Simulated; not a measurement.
# ReHg: a trial structure relaxed, part 2 of 2

Aim: relax ReHg from this start, LiPd type (P-6m2, No. 187), and see where it ends.

DFT PBE, scalar-relativistic, plane waves, PAW.

## 4. Relaxing cell and atoms

The input, input.yaml:

```yaml
crystal:
  lattice:
    - [2.8898704003, 0.0, 0.0]
    - [-1.4449352001, 2.5027011803, 0.0]
    - [0.0, 0.0, 4.8256823035]
  atoms:
    - { symbol: Re, position: [0.6666666667, 0.3333333333, 0.0] }
    - { symbol: Hg, position: [0.0, 0.0, 0.5] }
basis:
  ecutwfc: 420
kpoints:
  mp_grid: { grid: [24, 24, 12] }
hamiltonian:
  xc: pbe
scf:
  occupations: { method: gaussian, width: 0.1 }
output:
  forces: true
  stress: true
  eigenvalues: true
relax:
  adjacent_minimum: "off"
  f_tol: 0.01
  max_steps: 80
  cell: { stress_tol: 0.05 }
```

Started as:

```console
$ dft run input.yaml --threads 1 --pin off --max-ram 2560MiB --backend cpu --events-out ev --progress --plain --runs-dir out
```

What it wrote:

```text
Warning: RAYON_NUM_THREADS=1 ignored (pool sized by the plan → 1); use --threads N
Engine: dft, aarch64-unknown-linux-gnu
Pseudopotentials: kind: paw
Pseudopotential: Re, paw, valence charge 15, recommended cutoff 420 eV (normal), Re.paw
Pseudopotential: Hg, paw, valence charge 20, recommended cutoff 420 eV (normal), Hg.paw
Functional definition: PBE
  parameter kappa = 0.804
  parameter beta = 0.06672455060314922
  exchange = pbe_x(kappa = kappa, mu = beta*pi^2/3)
  correlation = pbe_c(beta = beta)
Crystal: 2 atoms, lattice volume = 34.902 Å³
Basis set: ecut = 420 eV, 701 PW (Γ), exchange–correlation on 40×40×72 points (8 copies of the dense FFT grid, shifted against one another)
Bands: 22, of which v1, the nominal top of the filled ones, is band 18 counted from 1 (17 counted from 0)
Symmetry: 12 space group operations
Space group: P-6m2 (ITA 187), of the structure as read, at distance tolerance 3.3e-5 Å
k-points: 427 of 6912 (time reversal used)
Non-local potential: Re, projectors of the file, l = 0: 3, l = 1: 2, l = 2: 2, l = 3: 1
Non-local potential: Hg, projectors of the file, l = 0: 3, l = 1: 2, l = 2: 2, l = 3: 1
PAW form: soft (Blöchl's): semilocal exchange-correlation on the pseudo side does not see the compensation charge
PAW one-centre angular grid: Re, 590 points (default); XC on 64 Gauss nodes
PAW one-centre angular grid: Hg, 590 points (default); XC on 64 Gauss nodes
Initial density: superposition of atomic densities (neutral atoms: chi_scale 0, normalization atom), corrected by the library's trained network
Initial wavefunctions: pseudopotential atomic-orbital guess
Functional: x = pbe(κ = 0.804, μ = 0.2195149727645171), c = pbe(β = 0.06672455060314922)
SCF iter   1: F=—  HF=-24679.702524 eV  |F-HF|=—  |Δ(HF+E_count)|=         —  Δρ=1.16e-2  dr2=1.44e-1  ethr=1.77e-3  ⟨swp⟩=4.7  Hψ=35227  notcnv=0
preconditioner: auto → Kerker (q_TF=auto, 2.730 Å⁻¹)  [metal: Δε(μ)=0.005 eV  Ē_g=9.840 eV  σ=0.100 eV  W_gap=0.03  n_scr=10 (ndim 8)  ℏωp=27.4 eV  f_vac=0.000  D(μ)=2.02/eV (n_scr^D=22)]
SCF iter   2: F=—  HF=-24679.682962 eV  |F-HF|=—  |Δ(HF+E_count)|=   1.96e-2  Δρ=5.20e-3  dr2=3.49e-2  ethr=4.13e-4  ⟨swp⟩=1.0  Hψ=12826  notcnv=0
SCF iter   3: F=—  HF=-24679.676959 eV  |F-HF|=—  |Δ(HF+E_count)|=   6.00e-3  Δρ=1.78e-3  dr2=2.37e-3  ethr=9.98e-5  ⟨swp⟩=1.7  Hψ=9822  notcnv=0
SCF iter   4: F=—  HF=-24679.676363 eV  |F-HF|=—  |Δ(HF+E_count)|=   5.96e-4  Δρ=3.51e-4  dr2=9.20e-5  ethr=6.77e-6  ⟨swp⟩=2.5  Hψ=13191  notcnv=0
SCF iter   5: F=—  HF=-24679.676355 eV  |F-HF|=—  |Δ(HF+E_count)|=   8.47e-6  Δρ=9.41e-5  dr2=2.11e-6  ethr=2.63e-7  ⟨swp⟩=2.2  Hψ=12273  notcnv=0
SCF iter   6: F=—  HF=-24679.676355 eV  |F-HF|=—  |Δ(HF+E_count)|=   1.56e-7  Δρ=2.05e-5  dr2=1.41e-7  ethr=6.02e-9  ⟨swp⟩=2.2  Hψ=15447  notcnv=0
SCF iter   7: F=-24679.676355 eV  HF=-24679.676355 eV  |F-HF|=1.28e-9  |Δ(HF+E_count)|=   7.07e-9  Δρ=3.57e-6  dr2=4.03e-9  ethr=2.86e-10  ⟨swp⟩=5.1  Hψ=33758  notcnv=0
the search or the solves at the SCF's close seem to have found levels that the self-consistency loop had missed (the run counts 1). By its estimate they hold under 1e-12 electrons; where the run keeps them, the occupations were computed again with them
SCF 1 converged in 7 iterations: F = -24679.676355 eV  dr2 = 4.03e-9
relax step   1: F+E_penalty+E_count = -24679.67635476 eV  Δ(F+E_penalty+E_count) = +0.000e0 eV  max|allowed force component| = 1.203e-16 eV/Å  Δτ_max = 0.0000 Å  P = -0.068 GPa  Ω = 34.902 Å³  (7 SCF iters, dr2 threshold 1.00e-7 eV, accepted)
Crystal: 2 atoms, lattice volume = 34.886 Å³
Initial density: handed on by an earlier stage of this run
Initial wavefunctions: those handed on with the density
iter 1 solved again at ethr=1.31e-6 eV; its pass at ethr=3.10e-3 eV (dr2=4.60e-4 eV) is discarded
SCF iter   1: F=—  HF=-24679.677074 eV  |F-HF|=—  |Δ(HF+E_count)|=         —  Δρ=1.11e-3  dr2=3.99e-4  ethr=1.31e-6  ⟨swp⟩=2.0  Hψ=53595  notcnv=0
preconditioner: auto → Kerker (q_TF=auto, 2.730 Å⁻¹)  [metal: Δε(μ)=0.009 eV  Ē_g=9.706 eV  σ=0.100 eV  W_gap=0.05  n_scr=10 (ndim 8)  ℏωp=27.4 eV  f_vac=0.000  D(μ)=1.98/eV (n_scr^D=22)]
SCF iter   2: F=—  HF=-24679.676997 eV  |F-HF|=—  |Δ(HF+E_count)|=   7.63e-5  Δρ=5.83e-4  dr2=1.05e-4  ethr=1.14e-6  ⟨swp⟩=1.0  Hψ=9394  notcnv=0
SCF iter   3: F=—  HF=-24679.676972 eV  |F-HF|=—  |Δ(HF+E_count)|=   2.53e-5  Δρ=1.42e-4  dr2=7.80e-6  ethr=3.00e-7  ⟨swp⟩=2.3  Hψ=12310  notcnv=0
SCF iter   4: F=—  HF=-24679.676971 eV  |F-HF|=—  |Δ(HF+E_count)|=   1.31e-6  Δρ=2.61e-5  dr2=2.03e-7  ethr=2.23e-8  ⟨swp⟩=1.9  Hψ=11143  notcnv=0
SCF iter   5: F=-24679.676971 eV  HF=-24679.676971 eV  |F-HF|=4.51e-9  |Δ(HF+E_count)|=   1.64e-8  Δρ=5.85e-6  dr2=1.09e-8  ethr=5.71e-10  ⟨swp⟩=4.4  Hψ=30623  notcnv=0
SCF 2 converged in 5 iterations: F = -24679.676971 eV  dr2 = 1.09e-8
relax step   2: F+E_penalty+E_count = -24679.67697073 eV  Δ(F+E_penalty+E_count) = -6.160e-4 eV  max|allowed force component| = 8.327e-17 eV/Å  Δτ_max = 0.0000 Å  P = +0.291 GPa  Ω = 34.886 Å³  energy of the carried Pulay correction = +3.854e-6 eV  (5 SCF iters, dr2 threshold 2.00e-7 eV, accepted)
Crystal: 2 atoms, lattice volume = 34.961 Å³
iter 1 solved again at ethr=3.78e-7 eV; its pass at ethr=3.10e-3 eV (dr2=1.32e-4 eV) is discarded
SCF iter   1: F=—  HF=-24679.677233 eV  |F-HF|=—  |Δ(HF+E_count)|=         —  Δρ=3.97e-4  dr2=1.09e-4  ethr=3.78e-7  ⟨swp⟩=2.0  Hψ=44970  notcnv=0
preconditioner: auto → Kerker (q_TF=auto, 2.729 Å⁻¹)  [metal: Δε(μ)=0.002 eV  Ē_g=9.681 eV  σ=0.100 eV  W_gap=0.01  n_scr=10 (ndim 8)  ℏωp=27.4 eV  f_vac=0.000  D(μ)=2.03/eV (n_scr^D=22)]
SCF iter   2: F=—  HF=-24679.677220 eV  |F-HF|=—  |Δ(HF+E_count)|=   1.36e-5  Δρ=2.33e-4  dr2=4.18e-5  ethr=3.11e-7  ⟨swp⟩=1.0  Hψ=9394  notcnv=0
SCF iter   3: F=—  HF=-24679.677209 eV  |F-HF|=—  |Δ(HF+E_count)|=   1.09e-5  Δρ=4.34e-5  dr2=1.26e-6  ethr=1.19e-7  ⟨swp⟩=1.7  Hψ=9805  notcnv=0
SCF iter   4: F=-24679.677208 eV  HF=-24679.677208 eV  |F-HF|=2.05e-8  |Δ(HF+E_count)|=   5.43e-7  Δρ=1.27e-5  dr2=4.80e-8  ethr=5.71e-10  ⟨swp⟩=4.9  Hψ=34979  notcnv=0
the search or the solves at the SCF's close seem to have found levels that the self-consistency loop had missed (the run counts 1). By its estimate they hold under 1e-12 electrons; where the run keeps them, the occupations were computed again with them
SCF 3 converged in 4 iterations: F = -24679.677208 eV  dr2 = 4.80e-8
relax step   3: F+E_penalty+E_count = -24679.67720829 eV  Δ(F+E_penalty+E_count) = -2.376e-4 eV  max|allowed force component| = 8.789e-17 eV/Å  Δτ_max = 0.0000 Å  P = -0.229 GPa  Ω = 34.961 Å³  energy of the carried Pulay correction = -4.039e-5 eV  (4 SCF iters, dr2 threshold 2.00e-7 eV, accepted)
Crystal: 2 atoms, lattice volume = 34.885 Å³
iter 1 solved again at ethr=3.64e-7 eV; its pass at ethr=3.10e-3 eV (dr2=1.27e-4 eV) is discarded
SCF iter   1: F=—  HF=-24679.677283 eV  |F-HF|=—  |Δ(HF+E_count)|=         —  Δρ=3.46e-4  dr2=1.35e-4  ethr=3.64e-7  ⟨swp⟩=2.0  Hψ=43399  notcnv=0
preconditioner: auto → Kerker (q_TF=auto, 2.730 Å⁻¹)  [metal: Δε(μ)=0.001 eV  Ē_g=9.693 eV  σ=0.100 eV  W_gap=0.00  n_scr=10 (ndim 8)  ℏωp=27.4 eV  f_vac=0.000  D(μ)=2.02/eV (n_scr^D=22)]
SCF iter   2: F=—  HF=-24679.677265 eV  |F-HF|=—  |Δ(HF+E_count)|=   1.82e-5  Δρ=1.43e-4  dr2=2.93e-5  ethr=3.64e-7  ⟨swp⟩=1.0  Hψ=9396  notcnv=0
SCF iter   3: F=—  HF=-24679.677259 eV  |F-HF|=—  |Δ(HF+E_count)|=   6.28e-6  Δρ=5.41e-5  dr2=3.33e-6  ethr=8.38e-8  ⟨swp⟩=1.1  Hψ=9420  notcnv=0
SCF iter   4: F=—  HF=-24679.677258 eV  |F-HF|=—  |Δ(HF+E_count)|=   8.35e-7  Δρ=2.29e-5  dr2=1.72e-7  ethr=9.52e-9  ⟨swp⟩=1.8  Hψ=10884  notcnv=0
SCF iter   5: F=-24679.677258 eV  HF=-24679.677258 eV  |F-HF|=4.44e-9  |Δ(HF+E_count)|=   6.73e-8  Δρ=4.60e-6  dr2=1.03e-8  ethr=3.98e-10  ⟨swp⟩=4.2  Hψ=31191  notcnv=0
SCF 4 converged in 5 iterations: F = -24679.677258 eV  dr2 = 1.03e-8
relax step   4: F+E_penalty+E_count = -24679.67725787 eV  Δ(F+E_penalty+E_count) = -4.957e-5 eV  max|allowed force component| = 1.434e-16 eV/Å  Δτ_max = 0.0000 Å  P = +0.175 GPa  Ω = 34.885 Å³  energy of the carried Pulay correction = +7.025e-6 eV  (5 SCF iters, dr2 threshold 1.39e-7 eV, accepted)
Crystal: 2 atoms, lattice volume = 34.919 Å³
iter 1 solved again at ethr=8.31e-8 eV; its pass at ethr=3.10e-3 eV (dr2=2.91e-5 eV) is discarded
SCF iter   1: F=—  HF=-24679.677268 eV  |F-HF|=—  |Δ(HF+E_count)|=         —  Δρ=1.72e-4  dr2=2.98e-5  ethr=8.31e-8  ⟨swp⟩=2.0  Hψ=44069  notcnv=0
preconditioner: auto → Kerker (q_TF=auto, 2.729 Å⁻¹)  [metal: Δε(μ)=0.004 eV  Ē_g=9.693 eV  σ=0.100 eV  W_gap=0.02  n_scr=10 (ndim 8)  ℏωp=27.4 eV  f_vac=0.000  D(μ)=2.02/eV (n_scr^D=22)]
SCF iter   2: F=—  HF=-24679.677266 eV  |F-HF|=—  |Δ(HF+E_count)|=   2.17e-6  Δρ=7.09e-5  dr2=5.99e-6  ethr=8.31e-8  ⟨swp⟩=1.0  Hψ=9398  notcnv=0
SCF iter   3: F=—  HF=-24679.677265 eV  |F-HF|=—  |Δ(HF+E_count)|=   1.27e-6  Δρ=2.61e-5  dr2=6.84e-7  ethr=1.71e-8  ⟨swp⟩=1.1  Hψ=9425  notcnv=0
SCF iter   4: F=-24679.677264 eV  HF=-24679.677264 eV  |F-HF|=2.74e-8  |Δ(HF+E_count)|=   1.60e-7  Δρ=1.09e-5  dr2=3.95e-8  ethr=4.91e-10  ⟨swp⟩=4.3  Hψ=31623  notcnv=0
SCF 5 converged in 4 iterations: F = -24679.677264 eV  dr2 = 3.95e-8
relax step   5: F+E_penalty+E_count = -24679.67726435 eV  Δ(F+E_penalty+E_count) = -6.485e-6 eV  max|allowed force component| = 7.864e-17 eV/Å  Δτ_max = 0.0000 Å  P = +0.002 GPa  Ω = 34.919 Å³  energy of the carried Pulay correction = -1.433e-5 eV  (4 SCF iters, dr2 threshold 1.72e-7 eV, accepted)
Initial wavefunctions: pseudopotential atomic-orbital guess (no wavefunctions were taken with the density)
iter 1 solved again at ethr=8.20e-9 eV; its pass at ethr=3.10e-3 eV (dr2=2.87e-6 eV) is discarded
SCF iter   1: F=—  HF=-24679.677277 eV  |F-HF|=—  |Δ(HF+E_count)|=         —  Δρ=2.29e-5  dr2=5.81e-8  ethr=8.20e-9  ⟨swp⟩=3.4  Hψ=62476  notcnv=0
preconditioner: auto → Kerker (q_TF=auto, 2.729 Å⁻¹)  [metal: Δε(μ)=0.004 eV  Ē_g=9.690 eV  σ=0.100 eV  W_gap=0.02  n_scr=10 (ndim 8)  ℏωp=27.4 eV  f_vac=0.000  D(μ)=2.02/eV (n_scr^D=22)]
SCF iter   2: F=—  HF=-24679.677279 eV  |F-HF|=—  |Δ(HF+E_count)|=   2.42e-6  Δρ=1.16e-5  dr2=1.68e-8  ethr=1.66e-10  ⟨swp⟩=2.2  Hψ=13972  notcnv=0
SCF iter   3: F=—  HF=-24679.677279 eV  |F-HF|=—  |Δ(HF+E_count)|=   3.38e-9  Δρ=2.47e-6  dr2=3.19e-9  ethr=4.80e-11  ⟨swp⟩=2.7  Hψ=13896  notcnv=0
SCF iter   4: F=—  HF=-24679.677279 eV  |F-HF|=—  |Δ(HF+E_count)|=  6.18e-10  Δρ=5.74e-7  dr2=1.50e-10  ethr=9.13e-12  ⟨swp⟩=2.1  Hψ=11951  notcnv=0
SCF iter   5: F=-24679.677279 eV  HF=-24679.677279 eV  |F-HF|=7.28e-12  |Δ(HF+E_count)|=  1.82e-11  Δρ=9.60e-8  dr2=1.54e-12  ethr=1.00e-12  ⟨swp⟩=4.5  Hψ=40255  notcnv=0
SCF 6 converged in 5 iterations: F = -24679.677279 eV  dr2 = 1.54e-12
relax step   6: F+E_penalty+E_count = -24679.67727902 eV  Δ(F+E_penalty+E_count) = -1.467e-5 eV  max|allowed force component| = 8.789e-17 eV/Å  Δτ_max = 0.0000 Å  P = +0.001 GPa  Ω = 34.919 Å³  stress off target by 4.94e-3 GPa  SCF on the basis re-selected at this cell (its energy is not comparable with the rows above)  (5 SCF iters)
basis re-selected at this cell: Δ(F+E_penalty+E_count) = -1.467e-5 eV, ΔP = -0.000 GPa vs the last step (what re-selecting the basis moved, of the pressure what is left beyond the Pulay correction that the steps carried, after the strain that the cell walked since its last selection, with what the two solves' SCF thresholds leave and, on support functions, any second-order correction that the steps lacked; it is no measure of the basis error at this ecutwfc). This SCF's stress stands 4.94e-3 GPa from its target on what of the cell is left free (relax.cell.stress_tol is 5.00e-2 GPa) and its largest allowed force component is 8.79e-17 eV/Å (relax.f_tol is 1.00e-2 eV/Å): within both
SCF converged after 5 iterations
Free energy (F): -24679.677279 eV
Harris-Foulkes:  -24679.677279 eV  (|F-HF|=7.28e-12)
Internal energy: -24679.667170 eV  (E = F + TS)
E sigma→0 (E₀):  -24679.672224 eV
Entropy (-TS):   -0.010109 eV (-5.055 meV/atom)
Fermi energy:    20.918300 eV
--- Per-component energies (eV) ---
  E_band       = -401.300450
  E_kinetic    = 1140.563483
  E_local      = -3026.662546  (includes V_loc(G=0)·N_el)
  E_nonlocal   = 121.111343
  E_hartree    = 1255.393733
  E_xc         = -623.352454
  E_vxc        = -565.309545  (∫ρ·V_xc dr)
  E_paw        = -18602.051996  (= ΣΔE_a)
  E_vpaw       = -581.791552  (= ΣTr[D̂ρ^β])
  E_aug_tail   = 0.000844  (compensation charges beyond the density's cutoff)
  E_ewald      = -4944.669577
  E_smearing   = -0.010109  (= −TS)
  E_closure    = 0.000000  (closes the sum)
  Σ components = -24679.677279   (vs F -24679.677279, Δ=0.00e0)
--- Forces (eV/Å), atoms counted from 1 ---
  atom   1  Re     0.00000000    -0.00000000     0.00000000
  atom   2  Hg    -0.00000000     0.00000000    -0.00000000
  max |Σ_I F_I| component: 9.25e-17 eV/Å
--- Stress (GPa, compression-positive) ---
       -0.000251      -0.000000      -0.000000
       -0.000000      -0.000251      -0.000000
       -0.000000      -0.000000       0.004943
  P = ⅓ Tr σ = 0.0015 GPa (0.015 kbar)
--- Band table (eV; the first three rows and the last of 427) ---
  k-point 0: bands = ["-94.6704", "-59.2440", "-43.1045", "-43.0727", "-43.0727", "-21.2520", "-20.7252", "-20.7252", "10.0129", "11.8573", "12.9186", "12.9186", "14.0959", "14.0959", "16.4310", "18.9804", "19.7741", "19.7741", "22.1036", "22.1036", "24.4456", "33.9546"]
  k-point 1: bands = ["-94.6704", "-59.2440", "-43.1045", "-43.0727", "-43.0727", "-21.2523", "-20.7251", "-20.7251", "10.0567", "11.8818", "12.9169", "12.9169", "14.0956", "14.0956", "16.3158", "18.8158", "19.7827", "19.7827", "22.1031", "22.1031", "24.7956", "33.7736"]
  k-point 2: bands = ["-94.6704", "-59.2440", "-43.1044", "-43.0727", "-43.0727", "-21.2532", "-20.7251", "-20.7251", "10.1793", "11.9609", "12.9122", "12.9122", "14.0946", "14.0946", "15.9609", "18.4776", "19.8069", "19.8069", "22.1009", "22.1009", "25.6985", "33.4691"]
  k-point 426: bands = ["-94.6646", "-59.1984", "-43.1563", "-43.1558", "-43.0894", "-21.1638", "-21.1261", "-21.1241", "12.5236", "12.8377", "13.0217", "13.0550", "13.2666", "18.0667", "18.3546", "18.5571", "19.2761", "21.2470", "23.3466", "24.7486", "26.0912", "26.9261"]
--- Relaxed structure (5 steps of the walk, 5 accepted, 1 SCFs on fresh bases) ---
  F+E_penalty+E_count = -24679.67727902 eV   max|allowed force component| = 8.789e-17 eV/Å   (the final SCF, on the basis selected at the relaxed cell)
  cell:  # Å, volume = 34.9187 Å³
    - [2.881893348491855, -2.8787787392718763e-11, -1.7502460161336898e-19]
    - [-1.4409466742209966, 2.4957928508057408, 8.751230080517252e-20]
    - [-2.9226678213523085e-19, 4.1473814847827874e-33, 4.8547979032371]
  atoms:
    - { symbol: Re, position: [0.6666666666666665, 0.33333333333333326, -2.9791728827240055e-34] }
    - { symbol: Hg, position: [-3.700743415524894e-17, -5.335480874095619e-33, 0.4999999999999999] }
```

Wall time 2.9 min (1 thread of Arm Neoverse V2, shared host); peak memory 0.6 GiB.

Step by step:

```csv
step,energy from step 1 (eV/cell),largest force component (eV/Å),pressure (GPa),volume (Å³)
1,0.0000,0.0000,-0.07,34.90
2,-0.0006,0.0000,0.29,34.89
3,-0.0009,0.0000,-0.23,34.96
4,-0.0009,0.0000,0.18,34.88
5,-0.0009,0.0000,0.00,34.92
6,-0.0009,0.0000,0.00,34.92
```

Step 1 is the start. Step 6 repeats the geometry before it on a plane-wave basis chosen anew for that cell, so its energy need not be comparable with the rows above.

|  | before | after | change |
| --- | --- | --- | --- |
| a (Å) | 2.890 | 2.882 | -0.3 % |
| b (Å) | 2.890 | 2.882 | -0.3 % |
| c (Å) | 4.826 | 4.855 | +0.6 % |
| volume (Å³/atom) | 17.45 | 17.46 | 0.0 % |
| shortest distance (Å) | 2.890 | 2.882 | -0.3 % |
| space group (0.01 Å) | P-6m2 | P-6m2 | same |

Forces and stress were held to the start's 12 operations: a distortion of lower symmetry was not tested.

## 5. Variant: ecutwfc 700 eV, scf.algorithm density_mixing

The input, input.yaml:

```yaml
crystal:
  lattice:
    - [2.8818933485, 0.0, 0.0]
    - [-1.4409466742, 2.4957928508, 0.0]
    - [0.0, 0.0, 4.8547979032]
  atoms:
    - { symbol: Re, position: [0.6666666667, 0.3333333333, 0.0] }
    - { symbol: Hg, position: [0.0, 0.0, 0.5] }
basis:
  ecutwfc: "700 eV"
kpoints:
  mp_grid: { grid: [24, 24, 12] }
hamiltonian:
  xc: pbe
scf:
  occupations: { method: gaussian, width: 0.1 }
  algorithm: density_mixing
output:
  forces: true
  eigenvalues: true
  stress: true
```

Started as:

```console
$ dft run input.yaml --threads 1 --pin off --max-ram 2560MiB --backend cpu --events-out ev --progress --plain --runs-dir out
```

What it wrote, cut to the lines that bear on the results:

```text
Warning: RAYON_NUM_THREADS=1 ignored (pool sized by the plan → 1); use --threads N
[...]
Pseudopotentials: kind: paw
Pseudopotential: Re, paw, valence charge 15, recommended cutoff 420 eV (normal), Re.paw
Pseudopotential: Hg, paw, valence charge 20, recommended cutoff 420 eV (normal), Hg.paw
Functional definition: PBE
[...]
Crystal: 2 atoms, lattice volume = 34.919 Å³
Basis set: ecut = 700 eV, 1473 PW (Γ), exchange–correlation on 50×50×90 points (8 copies of the dense FFT grid, shifted against one another)
Bands: 22, of which v1, the nominal top of the filled ones, is band 18 counted from 1 (17 counted from 0)
Symmetry: 12 space group operations
Space group: P-6m2 (ITA 187), of the structure as read, at distance tolerance 3.3e-5 Å
k-points: 427 of 6912 (time reversal used)
[...]
SCF iter   1: F=—  HF=-24679.708486 eV  |F-HF|=—  |Δ(HF+E_count)|=         —  Δρ=1.15e-2  dr2=1.45e-1  ethr=1.77e-3  ⟨swp⟩=4.9  Hψ=36224  notcnv=0
[...]
SCF iter   7: F=-24679.682392 eV  HF=-24679.682392 eV  |F-HF|=1.16e-9  |Δ(HF+E_count)|=   7.86e-9  Δρ=3.76e-6  dr2=4.10e-9  ethr=2.86e-10  ⟨swp⟩=5.2  Hψ=34413  notcnv=0
the search or the solves at the SCF's close seem to have found levels that the self-consistency loop had missed (the run counts 1). By its estimate they hold under 1e-12 electrons; where the run keeps them, the occupations were computed again with them
[...]
SCF converged after 7 iterations
Free energy (F): -24679.682392 eV
[...]
E sigma→0 (E₀):  -24679.677339 eV
Entropy (-TS):   -0.010107 eV (-5.053 meV/atom)
Fermi energy:    20.918055 eV
[...]
--- Forces (eV/Å), atoms counted from 1 ---
  atom   1  Re     0.00000000    -0.00000000     0.00000000
  atom   2  Hg     0.00000000     0.00000000    -0.00000000
[...]
--- Stress (GPa, compression-positive) ---
       -0.014278      -0.000000       0.000000
       -0.000000      -0.014278       0.000000
        0.000000       0.000000       0.002577
  P = ⅓ Tr σ = -0.0087 GPa (-0.087 kbar)
--- Band table (eV; the first three rows and the last of 427) ---
[... band rows left out ...]
[...]
```

Wall time 69 s (1 thread of Arm Neoverse V2, shared host); peak memory 0.84 GiB.

| run | ending | energy change | pressure (GPa) | gap (eV) | force (eV/Å) | cycles | time |
| --- | --- | --- | --- | --- | --- | --- | --- |
| step 4 | converged | 0 | 0.0 | 0.00 | 0.00 | - | 2.9 min |
| variant | converged | -2.6 meV/atom | 0.0 | 0.00 | 0.00 | 7 | 69 s |

Changing the cutoff and solver moves the energy by -2.6 meV/atom. More plane waves (700 against 420 eV) lower the energy, so the reference carries about that much basis error.

## 6. Results

This closing draws on all 2 parts. Changes of volume or cell count from the first structure of part 1.

Formation energies count from the elements, computed with the same settings in runs not shown here.

```
                          quantity                                                                       value
                              cell  a = 2.882 Å, b = 2.882 Å, c = 4.855 Å, α = 90.00°, β = 90.00°, γ = 120.00°
                       space group                                                             P-6m2 (No. 187)
                            volume                                                               17.46 Å³/atom
                   gap on the mesh                                                                none (metal)
formation energy from the elements                                                              +0.923 eV/atom
```

What this shows: The space group stayed P-6m2, and from the first guess the volume went from 20.57 to 17.46 Å³/atom. The formation energy of +0.92 eV/atom is positive, so the elements lie lower than this structure; another structure of the compound can lie lower. The runs treat Hg, Re without spin-orbit coupling.
